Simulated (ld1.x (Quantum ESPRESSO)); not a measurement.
**Pr: a PAW potential and its near relatives**

One potential is built and tested. Then a few of its settings are changed, to learn what that costs or gains.

Program: ld1.x (Quantum ESPRESSO) 7.5. Reference atom: PBE, fully relativistic, spherical and spin-unpolarised. All values are calculated.

1 further run of the same task is left out (set aside as unsound or not needed).

## (1) The atom and the settings

Typed settings, in words:

```json
{
  "element": "praseodymium (Pr, Z = 59)",
  "type": "PAW",
  "frozen core": "[Kr] 4d10",
  "valence charge": "13",
  "reference configuration": "4f3 5s2 5p6 5d0 6s2 6p0",
  "partial waves": "5s (bound): rcut 2.80, rcutus 3.20 bohr; 6s (bound): rcut 2.80, rcutus 3.20 bohr; 5p (bound): rcut 2.70, rcutus 3.50 bohr; 6p (bound, empty): rcut 2.70, rcutus 3.50 bohr; 5d (bound, empty): rcut 3.90, rcutus 4.25 bohr; 5d channel at 0.2 Ry: rcut 3.90, rcutus 4.25 bohr; 4f (bound): rcut 1.30, rcutus 1.60 bohr; 4f channel at 0.1 Ry: rcut 1.30, rcutus 1.60 bohr",
  "local potential": "all-electron potential smoothed inside 1.20 bohr (lloc = -1)",
  "core correction": "Bessel-smoothed model core, default radius (core density twice the valence density)",
  "augmentation charge": "PSQ, inside the norm-conserving radii"
}
```

An earlier all-electron run gives the scale for the radii.

All-electron outer shells of the reference configuration (PBE, scalar-relativistic, ld1.x):

```
shell  level (eV)  outermost node (bohr)  outermost maximum (bohr)
   4p     -215.23                   0.32                      0.60
   4d     -110.50                   0.30                      0.64
   5s      -39.03                   0.74                      1.35
   5p      -21.47                   0.79                      1.53
   6s       -3.46                   1.81                      3.85
   5d       -2.02                   0.91                      2.28
   4f       -1.25                      –                      0.69
   6p       -1.24                   2.18                      5.13
```

## (2) Generation of the first potential

Contents of Pr.in:

```
 &input
   title='Pr', zed=59., rel=2, dft='PBE', iswitch=3,
   config='[Xe] 4f3 5d0 6s2 6p0', rel_dist='average',
   nld=7, rlderiv=4.60, eminld=-5.0, emaxld=5.0, deld=0.02
 /
 &inputp
   pseudotype=3, lpaw=.true., tm=.true., lloc=-1, rcloc=1.20,
   nlcc=.true., new_core_ps=.true.,
   which_augfun='PSQ', rmatch_augfun_nc=.true.,
   file_pseudopw='Pr.UPF', file_wfcaegen='ae.wfc', file_wfcncgen='nc.wfc', file_beta='beta', file_chi='chi', file_wfcusgen='us.wfc'
 /
8
5S  1  0   2.00   0.00  2.80  3.20  0.0
6S  2  0   2.00   0.00  2.80  3.20  0.0
5P  2  1   6.00   0.00  2.70  3.50  0.0
6P  3  1   0.00   0.00  2.70  3.50  0.0
5D  3  2   0.00   0.00  3.90  4.25  0.0
5D  3  2   0.00   0.20  3.90  4.25  0.0
4F  4  3   3.00   0.00  1.30  1.60  0.0
4F  4  3   0.00   0.10  1.30  1.60  0.0
 &test
   configts(1)='4f3 5s2 5p6 5d0 6s2 6p0'
 /
```

Launch:

```
ld1.x < Pr.in > Pr.out
```

What the program wrote to Pr.out (without the banner and most projector matrices):

```text
     Program LD1 v.7.5
 state nlj           4           3   2.5000000000000000       not converged
 state nlj           4           3   3.5000000000000000       not converged
 state nlj           5           2   1.5000000000000000       not converged
 state nlj           5           2   2.5000000000000000       not converged
 state nlj           6           1   1.5000000000000000       not converged
 classical turning point too close to mesh           6           1           1
     --------------------------- All-electron run ----------------------------

     Pr
     dirac relativistic calculation

     atomic number is 59.00
     dft =PBE   lsd =0 sic =0 latt =0  beta=0.20 tr2=1.0E-14
     Exchange-correlation= PBE
                           (   1   4   3   4   0   0   0)
     mesh =1255 r(mesh) =  99.23220 a.u. xmin = -7.00 dx = 0.01250
     1 Ry =  13.60569312 eV, c = 137.03599908

     n l j   nl                  e(Ry)          e(Ha)          e(eV)
     Spin orbit split results
     1 0 0.5 1S 1( 2.00)     -3070.7605     -1535.3802    -41779.8244
     2 0 0.5 2S 1( 2.00)      -493.7916      -246.8958     -6718.3776
     2 1 0.5 2P 1( 2.00)      -466.6563      -233.3281     -6349.1823
     2 1 1.5 2P 1( 4.00)      -431.2116      -215.6058     -5866.9324
     3 0 0.5 3S 1( 2.00)      -106.5322       -53.2661     -1449.4448
     3 1 0.5 3P 1( 2.00)       -94.9984       -47.4992     -1292.5196
     3 1 1.5 3P 1( 4.00)       -87.9759       -43.9879     -1196.9728
     4 0 0.5 4S 1( 2.00)       -21.1760       -10.5880      -288.1144
     4 1 0.5 4P 1( 2.00)       -16.8608        -8.4304      -229.4033
     4 1 1.5 4P 1( 4.00)       -15.3497        -7.6748      -208.8429
     3 2 1.5 3D 1( 4.00)       -67.8647       -33.9324      -923.3468
     3 2 2.5 3D 1( 6.00)       -66.3513       -33.1756      -902.7551
     5 0 0.5 5S 1( 2.00)        -2.8646        -1.4323       -38.9745
     5 1 0.5 5P 1( 2.00)        -1.7204        -0.8602       -23.4078
     5 1 1.5 5P 1( 4.00)        -1.5160        -0.7580       -20.6263
     4 2 1.5 4D 1( 4.00)        -8.2687        -4.1344      -112.5017
     4 2 2.5 4D 1( 6.00)        -8.0036        -4.0018      -108.8946
     4 3 2.5 4F 1( 1.29)        -0.1062        -0.0531        -1.4451
     4 3 3.5 4F 1( 1.71)        -0.0812        -0.0406        -1.1054
     5 2 1.5 5D 1( 0.00)        -0.1559        -0.0779        -2.1207
     5 2 2.5 5D 1( 0.00)        -0.1441        -0.0720        -1.9605
     6 0 0.5 6S 1( 2.00)        -0.2545        -0.1272        -3.4622
     6 1 0.5 6P 1( 0.00)        -0.1000        -0.0500        -1.3601
     6 1 1.5 6P 1( 0.00)        -0.0881        -0.0440        -1.1980
     Averaged results
     1 0     1S 1( 2.00)     -3070.7605     -1535.3802    -41779.8244
     2 0     2S 1( 2.00)      -493.7916      -246.8958     -6718.3776
     2 1     2P 1( 6.00)      -443.0265      -221.5132     -6027.6823
     3 0     3S 1( 2.00)      -106.5322       -53.2661     -1449.4448
     3 1     3P 1( 6.00)       -90.3167       -45.1584     -1228.8217
     4 0     4S 1( 2.00)       -21.1760       -10.5880      -288.1144
     4 1     4P 1( 6.00)       -15.8534        -7.9267      -215.6963
     3 2     3D 1(10.00)       -66.9567       -33.4783      -910.9918
     5 0     5S 1( 2.00)        -2.8646        -1.4323       -38.9745
     5 1     5P 1( 6.00)        -1.5842        -0.7921       -21.5535
     4 2     4D 1(10.00)        -8.1097        -4.0548      -110.3374
     4 3     4F 1( 3.00)        -0.0919        -0.0460        -1.2510
     5 2     5D 1( 0.00)        -0.1488        -0.0744        -2.0246
     6 0     6S 1( 2.00)        -0.2545        -0.1272        -3.4622
     6 1     6P 1( 0.00)        -0.0920        -0.0460        -1.2520

     final scf error:  5.9E-15 reached in  41 iterations

     Etot =  -18485.231091 Ry,   -9242.615546 Ha, -251504.381536 eV

     Ekin =   19884.579580 Ry,    9942.289790 Ha,  270543.487652 eV
     Encl =  -45108.023623 Ry,  -22554.011811 Ha, -613725.926794 eV
     Eh   =    7171.552287 Ry,    3585.776143 Ha,   97573.939626 eV
     Exc  =    -433.339336 Ry,    -216.669668 Ha,   -5895.882020 eV

     normalization and overlap integrals

     s(1S/1S) =  1.000000  <r> =   0.0241  <r2> =    0.0008  r(max) =   0.0153
     s(2S/2S) =  1.000000  <r> =   0.1026  <r2> =    0.0125  r(max) =   0.0872
     s(2P/2P) =  1.000000  <r> =   0.0860  <r2> =    0.0091  r(max) =   0.0670
     s(2P/2P) =  1.000000  <r> =   0.0924  <r2> =    0.0104  r(max) =   0.0723
     s(3S/3S) =  1.000000  <r> =   0.2720  <r2> =    0.0846  r(max) =   0.2491
     s(3P/3P) =  1.000000  <r> =   0.2617  <r2> =    0.0796  r(max) =   0.2369
     s(3P/3P) =  1.000000  <r> =   0.2740  <r2> =    0.0871  r(max) =   0.2491
     s(4S/4S) =  1.000000  <r> =   0.6224  <r2> =    0.4374  r(max) =   0.5827
     s(4P/4P) =  1.000000  <r> =   0.6403  <r2> =    0.4664  r(max) =   0.5901
     s(4P/4P) =  1.000000  <r> =   0.6681  <r2> =    0.5077  r(max) =   0.6126
     s(3D/3D) =  1.000000  <r> =   0.2452  <r2> =    0.0709  r(max) =   0.1989
     s(3D/3D) =  1.000000  <r> =   0.2491  <r2> =    0.0730  r(max) =   0.2014
     s(5S/5S) =  1.000000  <r> =   1.5085  <r2> =    2.5597  r(max) =   1.3464
     s(5P/5P) =  1.000000  <r> =   1.7062  <r2> =    3.3071  r(max) =   1.4880
     s(5P/5P) =  1.000000  <r> =   1.7962  <r2> =    3.6690  r(max) =   1.5643
     s(4D/4D) =  1.000000  <r> =   0.7215  <r2> =    0.6045  r(max) =   0.6281
     s(4D/4D) =  1.000000  <r> =   0.7315  <r2> =    0.6213  r(max) =   0.6360
     s(4F/4F) =  1.000000  <r> =   1.1950  <r2> =    2.0942  r(max) =   0.6855
     s(4F/4F) =  1.000000  <r> =   1.2251  <r2> =    2.2430  r(max) =   0.6942
     s(5D/5D) =  1.000000  <r> =   3.2697  <r2> =   13.2459  r(max) =   2.2478
     s(5D/5D) =  1.000000  <r> =   3.3721  <r2> =   14.1132  r(max) =   2.3047
     s(6S/6S) =  1.000000  <r> =   4.5000  <r2> =   22.9630  r(max) =   3.8476
     s(6P/6P) =  1.000000  <r> =   5.9712  <r2> =   40.8943  r(max) =   4.9405
     s(6P/6P) =  1.000000  <r> =   6.2777  <r2> =   45.1925  r(max) =   5.1938

     ------------------------ End of All-electron run ------------------------

     --------------------- Generating PAW atomic setup --------------------

      Generating local potential from pseudized AE potential:
      Matching radius rcloc =   1.2000

      Local pseudo, rcloc= 1.188 Estimated cut-off energy=    17.45 Ry

      Computing core charge for nlcc:

       r > 1.04 : true rho core
      Core charge pseudized with two Bessel functions
      Integrated core pseudo-charge :  22.85

     Fully relativistic calculation: |psi|^2

     Wfc 5S LC norm =  0.99979007 SC norm =  0.00020993 missing  0.00000000
     Speed at rcutus      0.174 a.u.,  v/c =  0.001268,  (v/c)^2 = -0.00000161

     Wfc 6S LC norm =  0.99997719 SC norm =  0.00002192 missing  0.00000089
     Speed at rcutus      0.353 a.u.,  v/c =  0.002579,  (v/c)^2 =  0.00000665

     Wfc 5P LC norm =  0.99983577 SC norm =  0.00016423 missing  0.00000000
     Speed at rcutus      0.165 a.u.,  v/c =  0.001206,  (v/c)^2 = -0.00000145

     Wfc 5P LC norm =  0.99985101 SC norm =  0.00014898 missing  0.00000001
     Speed at rcutus      0.179 a.u.,  v/c =  0.001303,  (v/c)^2 = -0.00000170

     Wfc 6P LC norm =  0.99998768 SC norm =  0.00001224 missing  0.00000008
     Speed at rcutus      0.261 a.u.,  v/c =  0.001903,  (v/c)^2 =  0.00000362

     Wfc 6P LC norm =  0.99998876 SC norm =  0.00000967 missing  0.00000157
     Speed at rcutus      0.235 a.u.,  v/c =  0.001715,  (v/c)^2 =  0.00000294

     Wfc 5D LC norm =  0.99995119 SC norm =  0.00004880 missing  0.00000001
     Speed at rcutus      0.212 a.u.,  v/c =  0.001546,  (v/c)^2 =  0.00000239

     Wfc 5D LC norm =  0.99995403 SC norm =  0.00004494 missing  0.00000103
     Speed at rcutus      0.220 a.u.,  v/c =  0.001609,  (v/c)^2 =  0.00000259

     Wfc 4F LC norm =  0.99966527 SC norm =  0.00033473 missing  0.00000000
     Speed at rcutus      1.092 a.u.,  v/c =  0.007968,  (v/c)^2 =  0.00006349

     Wfc 4F LC norm =  0.99967294 SC norm =  0.00032698 missing  0.00000008
     Speed at rcutus      1.102 a.u.,  v/c =  0.008045,  (v/c)^2 =  0.00006472
      Wfc-us  5S rcutus= 3.230  Estimated cut-off energy=     5.67 Ry
      Wfc-us  6S rcutus= 3.230  Estimated cut-off energy=    11.51 Ry
      Wfc-us  5P rcutus= 3.481  Estimated cut-off energy=     7.36 Ry
      Wfc-us  5P rcutus= 3.481  Estimated cut-off energy=     7.29 Ry
      Wfc-us  6P rcutus= 3.481  Estimated cut-off energy=    13.79 Ry
      Wfc-us  6P rcutus= 3.481  Estimated cut-off energy=    13.68 Ry
      Wfc-us  5D rcutus= 4.252  Estimated cut-off energy=     6.42 Ry
      Wfc-us  5D rcutus= 4.252  Estimated cut-off energy=     6.40 Ry
      Wfc-us  5D rcutus= 4.252  Estimated cut-off energy=    11.08 Ry
      Wfc-us  5D rcutus= 4.252  Estimated cut-off energy=    10.87 Ry
      Wfc-us  4F rcutus= 1.604  Estimated cut-off energy=    61.34 Ry
      Wfc-us  4F rcutus= 1.604  Estimated cut-off energy=    61.28 Ry
      Wfc-us  4F rcutus= 1.604  Estimated cut-off energy=    63.27 Ry
      Wfc-us  4F rcutus= 1.604  Estimated cut-off energy=    62.89 Ry

     Required augmentation: PSQ   radius:    4.250000

     Q pseudized with Bessel functions
     Expected ecutrho=     335.8214 due to l1=  3   l2=  3

     Estimated PAW energy = -509.736499 Ryd

     The PAW screened D coefficients
     2.69033     6.86115     0.00000     0.00000     0.00000     0.00000
     0.00000     0.00000     0.00000     0.00000     0.00000     0.00000
     0.00000     0.00000
     6.86115     9.62835     0.00000     0.00000     0.00000     0.00000
     0.00000     0.00000     0.00000     0.00000     0.00000     0.00000
     0.00000     0.00000
     0.00000     0.00000    -0.68386     0.00000     1.49434     0.00000
     0.00000     0.00000     0.00000     0.00000     0.00000     0.00000
     0.00000     0.00000
     0.00000     0.00000     0.00000    -0.29845     0.00000     1.42528
     0.00000     0.00000     0.00000     0.00000     0.00000     0.00000
     0.00000     0.00000
     0.00000     0.00000     1.49434     0.00000     2.50696     0.00000
     0.00000     0.00000     0.00000     0.00000     0.00000     0.00000
     0.00000     0.00000
     0.00000     0.00000     0.00000     1.42528     0.00000     1.97932
     0.00000     0.00000     0.00000     0.00000     0.00000     0.00000
     0.00000     0.00000
     0.00000     0.00000     0.00000     0.00000     0.00000     0.00000
    -0.07240     0.00000     0.07503     0.00000     0.00000     0.00000
     0.00000     0.00000
     0.00000     0.00000     0.00000     0.00000     0.00000     0.00000
     0.00000    -0.05934     0.00000     0.06212     0.00000     0.00000
     0.00000     0.00000
     0.00000     0.00000     0.00000     0.00000     0.00000     0.00000
     0.07503     0.00000     0.09061     0.00000     0.00000     0.00000
     0.00000     0.00000
     0.00000     0.00000     0.00000     0.00000     0.00000     0.00000
     0.00000     0.06212     0.00000     0.07950     0.00000     0.00000
     0.00000     0.00000
     0.00000     0.00000     0.00000     0.00000     0.00000     0.00000
     0.00000     0.00000     0.00000     0.00000    -1.01374     0.00000
    -0.54791     0.00000
     0.00000     0.00000     0.00000     0.00000     0.00000     0.00000
     0.00000     0.00000     0.00000     0.00000     0.00000    -0.98759
     0.00000    -0.53980
     0.00000     0.00000     0.00000     0.00000     0.00000     0.00000
     0.00000     0.00000     0.00000     0.00000    -0.54791     0.00000
    -0.29405     0.00000
     0.00000     0.00000     0.00000     0.00000     0.00000     0.00000
     0.00000     0.00000     0.00000     0.00000     0.00000    -0.53980
     0.00000    -0.29344

     The PAW descreened D coefficients (US)
     7.12696     2.12818     0.00000     0.00000     0.00000     0.00000
     0.00000     0.00000     0.00000     0.00000     0.00000     0.00000
     0.00000     0.00000
     2.12818    -0.03037     0.00000     0.00000     0.00000     0.00000
     0.00000     0.00000     0.00000     0.00000     0.00000     0.00000
     0.00000     0.00000
     0.00000     0.00000     5.41242     0.00000     0.96537     0.00000
     0.00000     0.00000     0.00000     0.00000     0.00000     0.00000
     0.00000     0.00000
     0.00000     0.00000     0.00000     4.43319     0.00000     0.80669
     0.00000     0.00000     0.00000     0.00000     0.00000     0.00000
     0.00000     0.00000
     0.00000     0.00000     0.96537     0.00000    -4.36899     0.00000
     0.00000     0.00000     0.00000     0.00000     0.00000     0.00000
     0.00000     0.00000
     0.00000     0.00000     0.00000     0.80669     0.00000    -3.25447
     0.00000     0.00000     0.00000     0.00000     0.00000     0.00000
     0.00000     0.00000
     0.00000     0.00000     0.00000     0.00000     0.00000     0.00000
  -198.77702     0.00000     1.61170     0.00000     0.00000     0.00000
     0.00000     0.00000
     0.00000     0.00000     0.00000     0.00000     0.00000     0.00000
     0.00000     2.26096     0.00000     1.58005     0.00000     0.00000
     0.00000     0.00000
     0.00000     0.00000     0.00000     0.00000     0.00000     0.00000
     1.61170     0.00000    -0.35964     0.00000     0.00000     0.00000
     0.00000     0.00000
     0.00000     0.00000     0.00000     0.00000     0.00000     0.00000
     0.00000     1.58005     0.00000     0.05391     0.00000     0.00000
     0.00000     0.00000
     0.00000     0.00000     0.00000     0.00000     0.00000     0.00000
     0.00000     0.00000     0.00000     0.00000    11.24652     0.00000
     6.63976     0.00000
     0.00000     0.00000     0.00000     0.00000     0.00000     0.00000
     0.00000     0.00000     0.00000     0.00000     0.00000    10.95810
     0.00000     6.47378
     0.00000     0.00000     0.00000     0.00000     0.00000     0.00000
     0.00000     0.00000     0.00000     0.00000     6.63976     0.00000
     3.91550     0.00000
     0.00000     0.00000     0.00000     0.00000     0.00000     0.00000
     0.00000     0.00000     0.00000     0.00000     0.00000     6.47378
     0.00000     3.82096

     ------------------- End of pseudopotential generation -------------------

 state nlj           4           3   2.5000000000000000       not converged
 state nlj           4           3   3.5000000000000000       not converged
 state nlj           5           2   1.5000000000000000       not converged
 state nlj           5           2   2.5000000000000000       not converged
 state nlj           6           1   1.5000000000000000       not converged
 classical turning point too close to mesh           6           1           1
     [... the all-electron block is printed once more ...]


     Computing logarithmic derivative in   4.61233
     Computing logarithmic derivative in   4.61233
     Computing the partial wave expansion
     R is outside the sphere for l=    0 j= 0.50
     R is outside the sphere for l=    0 j= 0.50
     R is outside the sphere for l=    1 j= 0.50
     R is outside the sphere for l=    1 j= 0.50
     R is outside the sphere for l=    1 j= 1.50
     R is outside the sphere for l=    1 j= 1.50
     R is outside the sphere for l=    2 j= 1.50
     R is outside the sphere for l=    2 j= 1.50
     R is outside the sphere for l=    2 j= 2.50
     R is outside the sphere for l=    2 j= 2.50
     R is outside the sphere for l=    3 j= 2.50
     R is outside the sphere for l=    3 j= 2.50
     R is outside the sphere for l=    3 j= 3.50
     R is outside the sphere for l=    3 j= 3.50

     ---------------------- Testing the pseudopotential ----------------------

     Pr
     dirac relativistic calculation

     atomic number is 59.00   valence charge is 13.00
     dft = SLA  PW   PBX  PBC   lsd =0 sic =0 latt =0  beta=0.20 tr2=1.0E-14
     mesh =1255 r(mesh) =  99.23220 xmin = -7.00 dx = 0.01250

     n l  j  nl             e AE (Ry)       e PS (Ry)    De AE-PS (Ry)
     4 3 2.5 4F   1( 1.29)       -0.10621       -0.10620       -0.00001
     4 3 3.5 4F   1( 1.71)       -0.08124       -0.08125        0.00000
     1 0 0.5 5S   1( 2.00)       -2.86457       -2.86457       -0.00000
     2 1 0.5 5P   1( 2.00)       -1.72044       -1.72044        0.00000
     2 1 1.5 5P   1( 4.00)       -1.51601       -1.51601        0.00000
     3 2 1.5 5D   1( 0.00)       -0.15587       -0.15587        0.00000
     3 2 2.5 5D   1( 0.00)       -0.14409       -0.14409        0.00000
     2 0 0.5 6S   1( 2.00)       -0.25447       -0.25447        0.00000
     3 1 0.5 6P   1( 0.00)       -0.09996       -0.09996       -0.00000
     3 1 1.5 6P   1( 0.00)       -0.08805       -0.08805        0.00000

     eps = 1.2E-15  iter =  4

     Etot =  -18485.231091 Ry,   -9242.615546 Ha, -251504.381536 eV
     Etotps =  -509.736495 Ry,    -254.868247 Ha,   -6935.318319 eV

     Ekin =     183.214522 Ry,      91.607261 Ha,    2492.760556 eV
     Encl =    -341.510423 Ry,    -170.755212 Ha,   -4646.486014 eV
     Ehrt =      81.898747 Ry,      40.949373 Ha,    1114.289215 eV
     Ecxc =    -433.339340 Ry,    -216.669670 Ha,   -5895.882077 eV
     (Ecc =     -68.540642 Ry,     -34.270321 Ha,    -932.542936 eV)

     ---------------------- End of pseudopotential test ----------------------
```

Wall time 4.8 s (1 thread, shared host). This counts the later configuration tests of the new file too.

[end of part 1 of 3]
